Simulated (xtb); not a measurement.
**C2H8AlBrN− (SMILES C[N](C)[AlH2-][Br]): GFN1-xTB (ALPB dmso, surface grid vtight)**

Wanted: a geometry optimisation of C2H8AlBrN−. 

Program for the calculation: xtb 6.7.1 later snapshot.

3 further runs of the same task are left out: 3 set aside as unsound or not needed.

## Step 1: The system as given

C2H8AlBrN− has 13 atoms, charge -1, and is taken as a singlet. As SMILES, `C[N](C)[AlH2-][Br]`. Geometry: optimised at GFN1-xTB. This is one conformer, not always the lowest. The run starts from this shape.

Bond lengths: C1–N2 1.464 Å, N2–C3 1.464 Å, N2–Al4 1.939 Å, Al4–Br5 2.366 Å, C1–H6 1.105 Å, C1–H7 1.097 Å, C1–H8 1.105 Å, C3–H9 1.105 Å, C3–H10 1.105 Å, C3–H11 1.097 Å, Al4–H12 1.572 Å, Al4–H13 1.572 Å. Some angles: C1–N2–C3 109.4°, C1–N2–Al4 123.4°, C3–N2–Al4 123.4°, N2–Al4–Br5 108.5°, N2–C1–H6 113.0°, N2–C1–H7 109.1°, N2–C1–H8 111.8°, N2–C3–H9 111.8°, N2–C3–H10 113.0°, N2–C3–H11 109.1°.

## Step 2: A structure relaxation at GFN1-xTB (ALPB dmso, surface grid vtight)

File detailed.inp:

```
$chrg -1
$spin 0
$gbsa
   gbsagrid=vtight
$end
```

File struc.tmol:

```
$coord
     -2.028639892047      1.249732577999      1.593152506627  c
      0.185722283528      0.000831479495      0.500437272323  n
      2.165815111434      1.877235034942      0.036055974458  c
      0.035980385413     -3.237573283015     -1.207912938861  al
     -1.589070698198     -2.597220688424     -5.322848267017  br
     -2.808359788329      2.749702689420      0.366493484610  h
     -3.518953502972     -0.158680302685      1.902047138958  h
     -1.591073807890      2.129211116400      3.434974073994  h
      2.801008753704      2.786155506364      1.804556168189  h
      1.558362648673      3.403037702487     -1.254475790572  h
      3.805435983465      0.937077390679     -0.817098679027  h
     -1.849569444477     -4.920374396994      0.352226052369  h
      2.833360864958     -4.219153723929     -1.387625893313  h
$end
```

The run is started by

```console
$ xtb struc.tmol -I detailed.inp -o --alpb dmso --gfn 1 > run.log 2> xtb.err
```

The program printed:

```text
* xtb version 6.7.1
[...]
      * Solvation model:               ALPB
        Solvent                        dmso
[...]
        Solvent mass                       7.8130E+01 g/mol
[...]
          :  # basis functions                  48          :
[...]
          :  # electrons                        32          :
[...]
          :  Hamiltonian                  GFN1-xTB          :
[...]
          :  net charge                         -1          :
          :  unpaired electrons                  0          :
[...]
   *** convergence criteria satisfied after 12 iterations ***
[...]
   *** GEOMETRY OPTIMIZATION CONVERGED AFTER 5 ITERATIONS ***
[...]
   *** convergence criteria satisfied after 3 iterations ***
[...]
         ::                     SUMMARY                     ::
         :::::::::::::::::::::::::::::::::::::::::::::::::::::
         :: total energy             -17.284864588546 Eh    ::
         :: w/o Gsasa/hb/shift       -17.276112576180 Eh    ::
         :: gradient norm              0.000796270212 Eh/a0 ::
         :: HOMO-LUMO gap              4.790523396629 eV    ::
         ::.................................................::
         :: SCC energy               -17.405387256204 Eh    ::
         :: -> electrostatic           0.136504494641 Eh    ::
         :: -> Gsolv                  -0.074451619932 Eh    ::
         ::    -> Gelec               -0.065699607565 Eh    ::
         ::    -> Gsasa               -0.015776923862 Eh    ::
         ::    -> Ghb                 -0.000599367509 Eh    ::
         ::    -> Gshift               0.007624279005 Eh    ::
         :: repulsion energy           0.125408653834 Eh    ::
         :: dispersion energy         -0.004885985971 Eh    ::
         :: halogen bond corr.        -0.000000000205 Eh    ::
[...]
        16        2.0000           -0.2797830              -7.6133 (HOMO)
        17                         -0.1037345              -2.8228 (LUMO)
[...]
     #   Z sym  total        # sym  WBO       # sym  WBO       # sym  WBO
 ---------------------------------------------------------------------------
     1   6      3.997 --     2      1.004     8      0.981     6      0.978
                             7      0.972
     2   7      2.906 --     1      1.004     3      1.004     4      0.753
     3   6      3.997 --     2      1.004     9      0.981    10      0.978
                            11      0.972
     4  13      3.794 --     5      1.222    12      0.851    13      0.851
                             2      0.753
     5  35      1.313 --     4      1.222
     6   1      1.011 --     1      0.978
     7   1      1.014 --     1      0.972
     8   1      1.017 --     1      0.981
     9   1      1.017 --     3      0.981
    10   1      1.011 --     3      0.978
[...]
          | TOTAL ENERGY              -17.284864588546 Eh   |
          | GRADIENT NORM               0.000796270212 Eh/α |
          | HOMO-LUMO GAP               4.790523396629 eV   |
           -------------------------------------------------
[...]
```

Standard error:

```text
normal termination of xtb
```

It took 0.079 s on 1 thread of Arm Neoverse V2, shared host.

Steps, from the record of the run:

```
step  energy from the first frame kept (eV)
   0                                 0.0000
   1                                -0.0058
   2                                -0.0074
   3                                -0.0079
   4                                -0.0080
```

After the run. Bond lengths: C1–N2 1.470 Å, N2–C3 1.470 Å, N2–Al4 1.957 Å, Al4–Br5 2.357 Å, C1–H6 1.105 Å, C1–H7 1.099 Å, C1–H8 1.104 Å, C3–H9 1.104 Å, C3–H10 1.105 Å, C3–H11 1.099 Å, Al4–H12 1.588 Å, Al4–H13 1.588 Å. Some angles: C1–N2–C3 109.0°, C1–N2–Al4 123.6°, C3–N2–Al4 123.6°, N2–Al4–Br5 109.9°, N2–C1–H6 113.1°, N2–C1–H7 109.6°, N2–C1–H8 111.7°, N2–C3–H9 111.7°, N2–C3–H10 113.1°, N2–C3–H11 109.6°.

## Step 3: What came out

Level: GFN1-xTB (ALPB dmso, surface grid vtight).

```
                  quantity          value
   total energy at the end   -17.28486 Eh
               HOMO energy       -7.61 eV
               LUMO energy       -2.82 eV
             HOMO–LUMO gap        4.79 eV
         dispersion energy  -12.83 kJ/mol
solvent term in the energy  -195.5 kJ/mol
```

In words: At the final geometry: Bond lengths: C1–N2 1.470 Å, N2–C3 1.470 Å, N2–Al4 1.957 Å, Al4–Br5 2.357 Å, C1–H6 1.105 Å, C1–H7 1.099 Å, C1–H8 1.104 Å, C3–H9 1.104 Å, C3–H10 1.105 Å, C3–H11 1.099 Å, Al4–H12 1.588 Å, Al4–H13 1.588 Å. Some angles: C1–N2–C3 109.0°, C1–N2–Al4 123.6°, C3–N2–Al4 123.6°, N2–Al4–Br5 109.9°, N2–C1–H6 113.1°, N2–C1–H7 109.6°, N2–C1–H8 111.7°, N2–C3–H9 111.7°, N2–C3–H10 113.1°, N2–C3–H11 109.6°. The optimisation took 5 steps and changed the energy by -0.008 eV.
